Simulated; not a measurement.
# Li started on a Ga site and Li started on a Ga site in perovskite LaGaO3, 40 atoms, charge 0, part 2 of 3

unnamed code, PAW.

**3. Single point with HSE06**

in.yaml reads:

```yaml
crystal:
  lattice:
    - [7.729308, 0.000000, 0.000000]
    - [0.000000, 7.729308, 0.000000]
    - [0.000000, 0.000000, 7.729308]
  atoms:
    - { symbol: La, position: [0.006349, 0.016030, 0.987161] }
    - { symbol: La, position: [0.005310, 0.015113, 0.475238] }
    - { symbol: La, position: [0.999848, 0.511545, 0.978482] }
    - { symbol: La, position: [0.993354, 0.520090, 0.491252] }
    - { symbol: La, position: [0.506626, 0.981214, 0.008687] }
    - { symbol: La, position: [0.500053, 0.989890, 0.521522] }
    - { symbol: La, position: [0.494595, 0.486220, 0.024935] }
    - { symbol: La, position: [0.493669, 0.485392, 0.512961] }
    - { symbol: Li, position: [0.249941, 0.250677, 0.250080] }
    - { symbol: Li, position: [0.749970, 0.750747, 0.750000] }
    - { symbol: Ga, position: [0.249982, 0.250709, 0.750035] }
    - { symbol: Ga, position: [0.249961, 0.750675, 0.250008] }
    - { symbol: Ga, position: [0.249972, 0.750707, 0.750022] }
    - { symbol: Ga, position: [0.749986, 0.250659, 0.250019] }
    - { symbol: Ga, position: [0.749957, 0.250697, 0.750039] }
    - { symbol: Ga, position: [0.750005, 0.750676, 0.249996] }
    - { symbol: O, position: [0.210572, 0.279752, 0.992316] }
    - { symbol: O, position: [0.289366, 0.221650, 0.507771] }
    - { symbol: O, position: [0.292288, 0.720159, 0.000250] }
    - { symbol: O, position: [0.207655, 0.781246, 0.499786] }
    - { symbol: O, position: [0.792349, 0.279852, 0.999647] }
    - { symbol: O, position: [0.707570, 0.221533, 0.500416] }
    - { symbol: O, position: [0.708966, 0.722537, 0.007861] }
    - { symbol: O, position: [0.790995, 0.778778, 0.492127] }
    - { symbol: O, position: [0.992105, 0.281273, 0.292029] }
    - { symbol: O, position: [0.999964, 0.207587, 0.715484] }
    - { symbol: O, position: [0.000286, 0.707206, 0.216866] }
    - { symbol: O, position: [0.007538, 0.777657, 0.792850] }
    - { symbol: O, position: [0.507829, 0.219992, 0.208067] }
    - { symbol: O, position: [0.499981, 0.293881, 0.784615] }
    - { symbol: O, position: [0.499668, 0.794132, 0.283131] }
    - { symbol: O, position: [0.492390, 0.723830, 0.707163] }
    - { symbol: O, position: [0.212931, 0.994307, 0.219790] }
    - { symbol: O, position: [0.290384, 0.000293, 0.781633] }
    - { symbol: O, position: [0.287033, 0.507050, 0.280319] }
    - { symbol: O, position: [0.209525, 0.501131, 0.718413] }
    - { symbol: O, position: [0.791860, 0.000568, 0.219149] }
    - { symbol: O, position: [0.710647, 0.007717, 0.776698] }
    - { symbol: O, position: [0.708047, 0.500778, 0.280876] }
    - { symbol: O, position: [0.789308, 0.493672, 0.723260] }
  symmetry: { detect: false }
kpoints:
  mp_grid: { grid: [1, 1, 1], shift: [0.25, 0.25, 0.25] }
hamiltonian:
  xc: hse06
scf:
  occupations: { method: fermi_dirac, width: 0.01 }
output:
  forces: true
  eigenvalues: true
  populations: true
  eigenstates: { kpoints: [[0.25, 0.25, 0.25]], e_range: [-6.0, 6.0], localisation: true }
```

Started as:

```sh
$ dft run in.yaml --threads 8 --pin off --max-ram 13300MiB --runs-dir r --events-out ev --progress --plain
```

Standard output:

```text
La: projections on atomic orbitals take those of the free atom [Kr 4d10] 4f0 5s2 5p6 5d1 6s2, of charge +0.00 (hamiltonian.pseudopotentials.projection_atoms); the dataset's partial waves leave at most 1.9e-5 of an orbital's norm unspanned inside its sphere
Pseudopotentials: kind: paw
Functional definition: HSE06
  parameter a = 0.25
  parameter omega = 0.11/bohr
  exchange = pbe_x - a*pbe_x_sr(omega) + a*exact_x_sr(omega)
  correlation = pbe_c
Crystal: 40 atoms, lattice volume = 461.766 Å³
Basis set: ecut = 420 eV, 9045 PW (Γ), exchange–correlation on 108×108×108 points (8 copies of the dense FFT grid, shifted against one another)
Bands: 198, of which v1, the nominal top of the filled ones, is band 158 counted from 1 (157 counted from 0)
Symmetry: 1 space group operations
k-points: 1
Non-local potential: La, projectors of the file, l = 0: 3, l = 1: 2, l = 2: 2, l = 3: 3
Non-local potential: Li, projectors of the file, l = 0: 3, l = 1: 2, l = 2: 1
Non-local potential: Ga, projectors of the file, l = 0: 2, l = 1: 2, l = 2: 3, l = 3: 1
Non-local potential: O, projectors of the file, l = 0: 2, l = 1: 2, l = 2: 1
PAW form: soft (Blöchl's): semilocal exchange-correlation on the pseudo side does not see the compensation charge
PAW frozen core: La, regenerated for the run's functional, and the local potential with it (the file was generated under x = pbe(κ = 0.804, μ = 0.2195149727645171), c = pbe(β = 0.06672455060314922))
PAW frozen core: Ga, regenerated for the run's functional, and the local potential with it (the file was generated under x = pbe(κ = 0.804, μ = 0.2195149727645171), c = pbe(β = 0.06672455060314922))
PAW frozen core: O, regenerated for the run's functional, and the local potential with it (the file was generated under x = pbe(κ = 0.804, μ = 0.2195149727645171), c = pbe(β = 0.06672455060314922))
PAW one-centre angular grid: La, 590 points (default); XC on 64 Gauss nodes
PAW one-centre angular grid: Li, 110 points (default); XC on 96 Gauss nodes
PAW one-centre angular grid: Ga, 590 points (default); XC on 64 Gauss nodes
PAW one-centre angular grid: O, 110 points (default); XC on 96 Gauss nodes
Initial density: superposition of atomic densities (neutral atoms: chi_scale 0, normalization atom), corrected by the library's trained network
Initial wavefunctions: pseudopotential atomic-orbital guess
Functional: x = pbe(κ = 0.804, μ = 0.2195149727645171), c = pbe(β = 0.06672455060314922), warm-up for x = pbe(κ = 0.804, μ = 0.2195149727645171) + 0.25 (exact − pbe) at short range (hse, ω = 0.20786987370883472 Å⁻¹), c = pbe(β = 0.06672455060314922); HSE06 as pw.x's `hse` composes it (authors' and Libxc's form: `xc: wpbeh`)
SCF iter   1: F=—  HF=-86765.744859 eV  |F-HF|=—  |Δ(HF+E_count)|=         —  Δρ=1.35e-2  dr2=6.36e-1  ethr=1.77e-3  ⟨swp⟩=5.0  Hψ=890  notcnv=0
preconditioner: auto → none  [insulator: Δε(μ)=0.128 eV  Ē_g=14.236 eV  σ=0.010 eV  W_gap=1.00  n_scr=122 (ndim 8)  ℏωp=30.5 eV  f_vac=0.000  D(μ)=0.78/eV (n_scr^D=0)]
SCF iter   2: F=—  HF=-86765.663547 eV  |F-HF|=—  |Δ(HF+E_count)|=   8.13e-2  Δρ=6.89e-3  dr2=1.67e-1  ethr=2.01e-4  ⟨swp⟩=5.0  Hψ=484  notcnv=0
iter 3 solved again at ethr=4.53e-6 eV; its pass at ethr=5.29e-5 eV (dr2=1.43e-2 eV) is discarded
SCF iter   3: F=—  HF=-86765.651734 eV  |F-HF|=—  |Δ(HF+E_count)|=   1.18e-2  Δρ=2.97e-3  dr2=1.35e-2  ethr=4.53e-6  ⟨swp⟩=4.0  Hψ=950  notcnv=0  defer=38
SCF iter   4: F=—  HF=-86765.650585 eV  |F-HF|=—  |Δ(HF+E_count)|=   1.15e-3  Δρ=1.21e-3  dr2=9.02e-3  ethr=4.28e-6  ⟨swp⟩=4.0  Hψ=538  notcnv=0  defer=38
SCF iter   5: F=—  HF=-86765.649777 eV  |F-HF|=—  |Δ(HF+E_count)|=   8.09e-4  Δρ=4.17e-4  dr2=1.34e-3  ethr=2.85e-6  ⟨swp⟩=4.0  Hψ=471  notcnv=0  defer=37
SCF iter   6: F=—  HF=-86765.649742 eV  |F-HF|=—  |Δ(HF+E_count)|=   3.45e-5  Δρ=1.16e-4  dr2=1.02e-4  ethr=4.24e-7  ⟨swp⟩=4.0  Hψ=499  notcnv=0  defer=38
SCF iter   7: F=—  HF=-86765.649742 eV  |F-HF|=—  |Δ(HF+E_count)|=   7.61e-7  Δρ=4.19e-5  dr2=4.96e-6  ethr=3.21e-8  ⟨swp⟩=4.0  Hψ=528  notcnv=0  defer=35
SCF iter   8: F=—  HF=-86765.649742 eV  |F-HF|=—  |Δ(HF+E_count)|=   4.73e-7  Δρ=1.35e-5  dr2=5.41e-7  ethr=1.57e-9  ⟨swp⟩=5.0  Hψ=659  notcnv=0  defer=24
SCF iter   9: F=-86765.649742 eV  HF=-86765.649742 eV  |F-HF|=3.25e-8  |Δ(HF+E_count)|=   7.76e-9  Δρ=4.36e-6  dr2=6.08e-8  ethr=1.71e-10  ⟨swp⟩=6.0  Hψ=536  notcnv=0  defer=13
SCF 1 converged in 9 iterations: F = -86765.649742 eV  dr2 = 6.08e-8
Initial density: handed on by an earlier stage of this run
Initial wavefunctions: those handed on with the density
Functional: x = pbe(κ = 0.804, μ = 0.2195149727645171) + 0.25 (exact − pbe) at short range (hse, ω = 0.20786987370883472 Å⁻¹), c = pbe(β = 0.06672455060314922); HSE06 as pw.x's `hse` composes it (authors' and Libxc's form: `xc: wpbeh`)
Exchange kernel: α = 0.2500, screened, ω = 0.2079 Å⁻¹, Wigner–Seitz truncation, v(0) = 756.4176 eV·Å³, q-mesh 1×1×1, nearest image of the exchange supercell L = 7.73 Å, pair-density grid 40×40×40, without the augmentation charges, whose exchange is taken in its separable form (sized by the pseudopotential files, 54×54×54 at the most)
Frozen-core exchange: fock
iter 1 solved again at ethr=8.54e-5 eV; its pass at ethr=1.00e-1 eV (dr2=2.70e-1 eV) is discarded
SCF iter   1: F=—  HF=-86799.251391 eV  |F-HF|=—  |Δ(HF+E_count)|=         —  Δρ=1.29e-2  dr2=7.63e-1  ethr=8.54e-5  ⟨swp⟩=12.0  Hψ=1445  notcnv=0
eigensolver tolerance schedule calibrated: the retry pair's looser diagonalisation under-reported the residual by θ = 0.63 (0.20/decade); ethr = c·dr2/N_el runs at the constant in force after the calibration composes with the one it found (an armed cap, an earlier calibration), c = 2.4e-2
[... from here the SCF cycle lines were not kept, up to the last twenty ...]
preconditioner: auto → none  [insulator: Δε(μ)=0.403 eV  Ē_g=17.343 eV  σ=0.010 eV  W_gap=1.00  n_scr=122 (ndim 8)  ℏωp=29.7 eV  f_vac=0.000  D(μ)=0.00/eV (n_scr^D=0)]
SCF iter   2: F=—  HF=-86798.952896 eV  |F-HF|=—  |Δ(HF+E_count)|=   2.98e-1  Δρ=7.49e-3  dr2=2.59e-1  ethr=5.49e-5  ⟨swp⟩=5.0  Hψ=777  notcnv=0  defer=38
SCF iter   3: F=—  HF=-86799.020121 eV  |F-HF|=—  |Δ(HF+E_count)|=   6.72e-2  Δρ=1.03e-2  dr2=1.05e0  ethr=1.74e-5  ⟨swp⟩=6.0  Hψ=783  notcnv=0  recentre
SCF iter   4: F=—  HF=-86798.916580 eV  |F-HF|=—  |Δ(HF+E_count)|=   1.04e-1  Δρ=3.43e-3  dr2=9.83e-2  ethr=1.74e-5  ⟨swp⟩=6.0  Hψ=713  notcnv=0
SCF iter   5: F=—  HF=-86798.921064 eV  |F-HF|=—  |Δ(HF+E_count)|=   4.48e-3  Δρ=3.89e-3  dr2=1.79e-1  ethr=5.27e-6  ⟨swp⟩=6.0  Hψ=659  notcnv=0
SCF iter   6: F=—  HF=-86798.908770 eV  |F-HF|=—  |Δ(HF+E_count)|=   1.23e-2  Δρ=6.92e-4  dr2=2.43e-2  ethr=5.27e-6  ⟨swp⟩=5.0  Hψ=551  notcnv=0
SCF iter   7: F=—  HF=-86799.131518 eV  |F-HF|=—  |Δ(HF+E_count)|=   2.23e-1  Δρ=2.45e-3  dr2=2.94e-2  ethr=1.15e-7  ⟨swp⟩=7.0  Hψ=1088  notcnv=0  defer=38
Mixer restart at iter 11: flushing history
hybrid outer 1: dexx = +4.088e-1 eV, tail = 2.12e-3 eV
preconditioner: auto → none  [insulator: Δε(μ)=0.463 eV  Ē_g=16.749 eV  σ=0.010 eV  W_gap=1.00  n_scr=122 (ndim 8)  ℏωp=29.7 eV  f_vac=0.000  D(μ)=0.00/eV (n_scr^D=0)]
hybrid outer 2: dexx = +4.429e-4 eV, tail = 2.86e-6 eV, Δε = 3.96e-3 eV (about 5.42e-4 eV left of the loop's levels), ΔF = 1.61e-2 eV/Å (tail 5.69e-3)
preconditioner: auto → none  [insulator: Δε(μ)=0.462 eV  Ē_g=16.751 eV  σ=0.010 eV  W_gap=1.00  n_scr=122 (ndim 8)  ℏωp=29.7 eV  f_vac=0.000  D(μ)=0.00/eV (n_scr^D=0)]
SCF iter  11: F=—  HF=-86799.145856 eV  |F-HF|=—  |Δ(HF+E_count)|=   5.41e-9  Δρ=1.88e-6  dr2=2.85e-8  ethr=7.68e-12  ⟨swp⟩=7.0  Hψ=493  notcnv=0  defer=8
SCF iter  12: F=—  HF=-86799.145856 eV  |F-HF|=—  |Δ(HF+E_count)|=   3.58e-9  Δρ=7.39e-7  dr2=2.57e-9  ethr=7.68e-12  ⟨swp⟩=4.0  Hψ=406  notcnv=0  defer=11
SCF iter  13: F=-86799.145856 eV  HF=-86799.145856 eV  |F-HF|=1.46e-9  |Δ(HF+E_count)|=   2.39e-9  Δρ=5.63e-7  dr2=2.09e-9  ethr=3.09e-12 (applied; sched 1.00e-12)  ⟨swp⟩=14.0  Hψ=399  notcnv=0
SCF 4 converged in 13 iterations: F = -86799.145856 eV  dr2 = 2.09e-9
  Residual-converged pass: ⟨swp⟩=3.0  Hψ=472  notcnv=0  max |occ|·‖R‖ = 6.2e-7 eV (tolerance 8.9e-7 eV)  dr2=2.24e-9  dr2_onsite=5.71e-11  max |Δocc| = 2.1e-19
hybrid outer 3: dexx = +9.922e-6 eV, tail = 9.37e-8 eV, Δε = 1.93e-4 eV (about 5.05e-5 eV left of the loop's levels), ΔF = 5.99e-4 eV/Å (tail 1.02e-3)
SCF iter   1: F=—  HF=-86799.145856 eV  |F-HF|=—  |Δ(HF+E_count)|=         —  Δρ=1.93e-6  dr2=2.82e-8  ethr=3.58e-11  ⟨swp⟩=16.0  Hψ=685  notcnv=0
preconditioner: auto → none  [insulator: Δε(μ)=0.462 eV  Ē_g=16.750 eV  σ=0.010 eV  W_gap=1.00  n_scr=122 (ndim 8)  ℏωp=29.7 eV  f_vac=0.000  D(μ)=0.00/eV (n_scr^D=0)]
SCF iter   2: F=—  HF=-86799.145856 eV  |F-HF|=—  |Δ(HF+E_count)|=   2.23e-8  Δρ=3.30e-6  dr2=9.67e-8  ethr=5.02e-12  ⟨swp⟩=9.0  Hψ=554  notcnv=0  defer=2  recentre
SCF iter   3: F=—  HF=-86799.145856 eV  |F-HF|=—  |Δ(HF+E_count)|=   2.69e-9  Δρ=2.52e-6  dr2=4.89e-8  ethr=5.02e-12  ⟨swp⟩=7.0  Hψ=531  notcnv=0  defer=2
SCF iter   4: F=—  HF=-86799.145856 eV  |F-HF|=—  |Δ(HF+E_count)|=   4.50e-8  Δρ=3.62e-6  dr2=9.07e-8  ethr=5.02e-12  ⟨swp⟩=9.0  Hψ=562  notcnv=0  defer=2
SCF iter   5: F=—  HF=-86799.145856 eV  |F-HF|=—  |Δ(HF+E_count)|=   1.67e-8  Δρ=3.63e-6  dr2=8.14e-8  ethr=5.07e-12 (applied; sched 5.02e-12)  ⟨swp⟩=8.0  Hψ=654  notcnv=0  defer=2
SCF iter   6: F=—  HF=-86799.145856 eV  |F-HF|=—  |Δ(HF+E_count)|=   7.90e-9  Δρ=2.29e-6  dr2=1.67e-8  ethr=5.02e-12  ⟨swp⟩=5.0  Hψ=453  notcnv=0  defer=5
SCF iter   7: F=—  HF=-86799.145856 eV  |F-HF|=—  |Δ(HF+E_count)|=   1.27e-9  Δρ=1.42e-6  dr2=7.10e-9  ethr=4.56e-12  ⟨swp⟩=4.0  Hψ=378  notcnv=0  defer=7
SCF iter   8: F=—  HF=-86799.145856 eV  |F-HF|=—  |Δ(HF+E_count)|=   5.91e-9  Δρ=9.35e-7  dr2=4.50e-9  ethr=4.10e-12 (applied; sched 1.48e-12)  ⟨swp⟩=8.0  Hψ=529  notcnv=0  defer=3
SCF iter   9: F=—  HF=-86799.145856 eV  |F-HF|=—  |Δ(HF+E_count)|=  2.62e-10  Δρ=8.50e-7  dr2=5.33e-9  ethr=2.98e-12 (applied; sched 1.08e-12)  ⟨swp⟩=4.0  Hψ=385  notcnv=0  defer=7
SCF iter  10: F=—  HF=-86799.145856 eV  |F-HF|=—  |Δ(HF+E_count)|=   1.47e-9  Δρ=1.24e-6  dr2=1.32e-8  ethr=3.59e-12 (applied; sched 1.08e-12)  ⟨swp⟩=9.0  Hψ=464  notcnv=0  defer=3  recentre
SCF iter  11: F=-86799.145856 eV  HF=-86799.145856 eV  |F-HF|=8.44e-10  |Δ(HF+E_count)|=   1.32e-9  Δρ=4.48e-7  dr2=1.14e-9  ethr=3.02e-12 (applied; sched 1.08e-12)  ⟨swp⟩=5.0  Hψ=390  notcnv=0  defer=2
SCF 5 converged in 11 iterations: F = -86799.145856 eV  dr2 = 1.14e-9
  Residual-converged pass: ⟨swp⟩=3.0  Hψ=464  notcnv=0  max |occ|·‖R‖ = 5.0e-7 eV (tolerance 8.0e-7 eV)  dr2=1.33e-9  dr2_onsite=3.95e-11  max |Δocc| = 3.9e-20
hybrid outer 4: dexx = +8.339e-7 eV, tail = 1.22e-8 eV, Δε = 5.98e-5 eV (about 2.20e-5 eV left of the loop's levels), ΔF = 1.67e-4 eV/Å (tail 1.91e-4)
WARN: the filled states extend beyond the cell (their overlap across the Brillouin zone is 0.027, against 0 in a metal and nearly 1 for localised states). With one k-point a hybrid's gap, moments and forces can then be wrong. Use a denser k-mesh, or a larger cell for a defect
NSCF: frozen V_eff on 1 k-points
hybrid SCF converged: 4 outer / 66 inner (+9 warm-up), last move |dexx| = 8.34e-7 eV, tail = 1.22e-8 eV
Free energy (F): -86799.145856 eV
Harris-Foulkes:  -86799.145856 eV  (|F-HF|=8.44e-10)
Internal energy: -86799.145856 eV  (E = F + TS)
E sigma→0 (E₀):  -86799.145856 eV
Fermi energy:    9.766147 eV
--- Per-component energies (eV) ---
  E_band       = -368.856115
  E_kinetic    = 6540.987567
  E_local      = -20889.838769  (includes V_loc(G=0)·N_el)
  E_nonlocal   = 4428.289719
  E_hartree    = 9011.296684
  E_xc         = -2685.285655
  E_vxc        = -3065.389443  (∫ρ·V_xc dr)
  E_exx        = -957.309132  (= α·E_x^exact, valence–valence)
  E_paw        = -58898.090198  (= ΣΔE_a)
  E_vpaw       = -3490.937658  (= ΣTr[D̂ρ^β])
  E_aug_tail   = 0.057473  (compensation charges beyond the density's cutoff)
  E_ewald      = -23347.926686
  E_core_change = -1.326859  (= ΣΔE_core)
  E_smearing   = -0.000000  (= −TS)
  E_closure    = 0.000001  (closes the sum)
  Σ components = -86799.145856   (vs F -86799.145856, Δ=0.00e0)
--- Forces (eV/Å), atoms counted from 1 ---
  atom   1  La    -0.05721401     0.00387991    -0.09884134
  atom   2  La    -0.05951424     0.05284214     0.08073788
  atom   3  La    -0.02390373     0.06171144    -0.06416574
  atom   4  La     0.09411399    -0.10291004     0.03492198
  atom   5  La    -0.09380883     0.10404992    -0.02855634
  atom   6  La     0.02471799    -0.06457177     0.05737971
  atom   7  La     0.05878171    -0.05374864    -0.08079096
  atom   8  La     0.05646952    -0.00281545     0.09747782
  atom   9  Li     0.00047006     0.00017448    -0.00113271
  atom  10  Li     0.00050240    -0.00138035     0.00005403
  atom  11  Ga    -0.00014259     0.00230875     0.00246105
  atom  12  Ga     0.00191742     0.00026746     0.00120949
  atom  13  Ga    -0.00146265    -0.00195649     0.00000794
  atom  14  Ga    -0.00292264     0.00128243     0.00121414
  atom  15  Ga    -0.00013371     0.00038610    -0.00027270
  atom  16  Ga    -0.00335323    -0.00043384    -0.00038764
  atom  17  O      0.00365957    -0.08528892    -0.04352253
  atom  18  O     -0.00383642     0.08544258     0.04175835
  atom  19  O     -0.04767785    -0.01426167     0.09705063
  atom  20  O      0.04705194     0.01374250    -0.09761364
  atom  21  O     -0.00861946    -0.01026810    -0.04274064
  atom  22  O      0.00933622     0.01011073     0.04197142
  atom  23  O      0.04960878     0.06912684     0.19639622
  atom  24  O     -0.04882583    -0.06855981    -0.19437005
  atom  25  O     -0.22175423    -0.05971498     0.01799116
  atom  26  O     -0.00354093    -0.00654339     0.05866429
  atom  27  O      0.04272678     0.01648832     0.04514294
  atom  28  O      0.12095707    -0.01088447     0.02344878
  atom  29  O      0.22346377     0.05930369    -0.01886555
  atom  30  O      0.00245285     0.00384900    -0.05968344
  atom  31  O     -0.04257502    -0.01494119    -0.04491549
  atom  32  O     -0.11919983     0.01082317    -0.02230423
  atom  33  O     -0.02424655    -0.08658488     0.04880806
  atom  34  O     -0.04588659     0.03907111     0.02713698
  atom  35  O      0.02210515     0.08796037    -0.04869544
  atom  36  O      0.04678959    -0.03866307    -0.02736299
  atom  37  O     -0.02936951    -0.06142391     0.04616375
  atom  38  O      0.05473094     0.09262918     0.02126963
  atom  39  O      0.03293280     0.06059564    -0.04577614
  atom  40  O     -0.05480866    -0.09114063    -0.02127260
  max |Σ_I F_I| component: 4.58e-5 eV/Å
--- Band table (eV) ---
  k-point 0: bands = ["-34.8795", "-34.8536", "-22.0810", "-22.0412", "-22.0044", "-22.0004", "-21.9753", "-21.9494", "-21.9388", "-21.9020", "-10.1970", "-10.1566", "-9.9440", "-9.7572", "-9.6820", "-9.5976", "-9.2952", "-9.2448", "-9.1619", "-9.0761", "-9.0502", "-8.9347", "-8.9023", "-8.8616", "-8.8083", "-8.7487", "-8.7003", "-8.6381", "-8.5045", "-8.4761", "-8.4277", "-8.3578", "-8.3135", "-8.2712", "-5.2610", "-5.2050", "-5.1136", "-5.0474", "-5.0206", "-4.9983", "-4.9884", "-4.9757", "-4.9654", "-4.9225", "-4.9195", "-4.8970", "-4.8512", "-4.8342", "-4.8149", "-4.7949", "-4.7798", "-4.7694", "-4.7610", "-4.7573", "-4.7296", "-4.7148", "-4.6874", "-4.6717", "-4.6349", "-4.5950", "-4.5874", "-4.5704", "-4.4946", "-4.4751", "-4.4305", "-4.3962", "-4.3745", "-4.3079", "-4.2809", "-4.2210", "-4.1758", "-4.1560", "-4.1198", "-4.0896", "-4.0672", "-4.0159", "-3.9917", "-3.9227", "-3.8774", "-3.8141", "-3.7797", "-3.7611", "-3.7253", "-3.6620", "-3.5974", "-3.4546", "-3.4280", "-3.3142", "2.4642", "3.2090", "3.2785", "3.9060", "4.0252", "4.1507", "5.2781", "5.4040", "5.5109", "5.6180", "5.6712", "5.8402", "5.9647", "6.1857", "6.2493", "6.3288", "6.3651", "6.4452", "6.4760", "6.5226", "6.7475", "6.8367", "6.8758", "6.9597", "7.0351", "7.1181", "7.1413", "7.2162", "7.3576", "7.4204", "7.4630", "7.5493", "7.5704", "7.6724", "7.7200", "7.8077", "7.8433", "7.9399", "7.9871", "8.0809", "8.1563", "8.1840", "8.2242", "8.3167", "8.3258", "8.3669", "8.4096", "8.4447", "8.4839", "8.5113", "8.5940", "8.7139", "8.7710", "8.7866", "8.8298", "8.8896", "8.9017", "8.9376", "8.9606", "9.0368", "9.0830", "9.1109", "9.1542", "9.1614", "9.2911", "9.3384", "9.4135", "9.4354", "9.5037", "9.5348", "9.9971", "10.0423", "16.3401", "16.7023", "17.0033", "17.0816", "17.1065", "17.1218", "17.2442", "17.2861", "17.3156", "17.3678", "17.3816", "17.4118", "17.4690", "17.4944", "17.5175", "17.5876", "17.6020", "17.6246", "17.6506", "17.6689", "17.6928", "17.6981", "17.7057", "17.7247", "17.7534", "17.7571", "17.7638", "17.7868", "17.7908", "17.8125", "17.8332", "17.8469", "17.8557", "17.8654", "17.8869", "17.8973", "17.9095", "17.9416"]
--- Löwdin populations: 40 sites ---
  site symbol       q [e]
     0     La      9.8256
     1     La      9.8369
     2     La      9.8388
     3     La      9.8304
     4     La      9.8303
     5     La      9.8389
     6     La      9.8370
     7     La      9.8255
     8     Li      2.2614
     9     Li      2.2618
    10     Ga     12.0597
    11     Ga     12.0642
    12     Ga     12.0627
    13     Ga     12.0613
    14     Ga     12.0631
    15     Ga     12.0613
    16      O      6.6389
    17      O      6.6388
    18      O      6.6348
    19      O      6.6346
    20      O      6.6286
    21      O      6.6285
    22      O      6.6386
    23      O      6.6385
    24      O      6.6414
    25      O      6.6407
    26      O      6.6353
    27      O      6.6358
    28      O      6.6413
    29      O      6.6410
    30      O      6.6352
    31      O      6.6358
    32      O      6.6389
    33      O      6.6587
    34      O      6.6390
    35      O      6.6587
    36      O      6.6372
    37      O      6.6482
    38      O      6.6372
    39      O      6.6480
  spilling = 0.003441 (of n_electrons = 316.000000)
```

Wall time 3.7 min (8 threads of Arm Neoverse-V2, shared host); peak memory 2.3 GiB.

The program warns that the k points sampled are too few to trust the gap.

Spacing of the frontier levels at the single k point (¼, ¼, ¼): 0.46 eV (9.535 to 9.997 eV).

The states next to the gap (eigenstates.tsv), from the top filled level:

| level (eV) | spin | filling | atoms sharing it | main element | its share | largest atom |
| --- | --- | --- | --- | --- | --- | --- |
| -0.24 | both | 2.00 | 20.6 | O | 0.91 | – |
| -0.20 | both | 2.00 | 22.1 | O | 0.92 | – |
| -0.12 | both | 2.00 | 24.6 | O | 0.92 | – |
| -0.10 | both | 2.00 | 24.2 | O | 0.92 | – |
| -0.03 | both | 2.00 | 24.3 | O | 0.93 | – |
| 0.00 | both | 2.00 | 18.8 | O | 0.92 | – |
| 0.46 | both | 0.00 | 20.5 | O | 0.92 | – |
| 0.51 | both | 0.00 | 20.0 | O | 0.92 | – |

On these atoms HSE06 leaves forces up to 0.23 eV/Å (on O29), as they were relaxed at another level of theory (and may have been on other k points).

(Continued in part 3 of 3.)
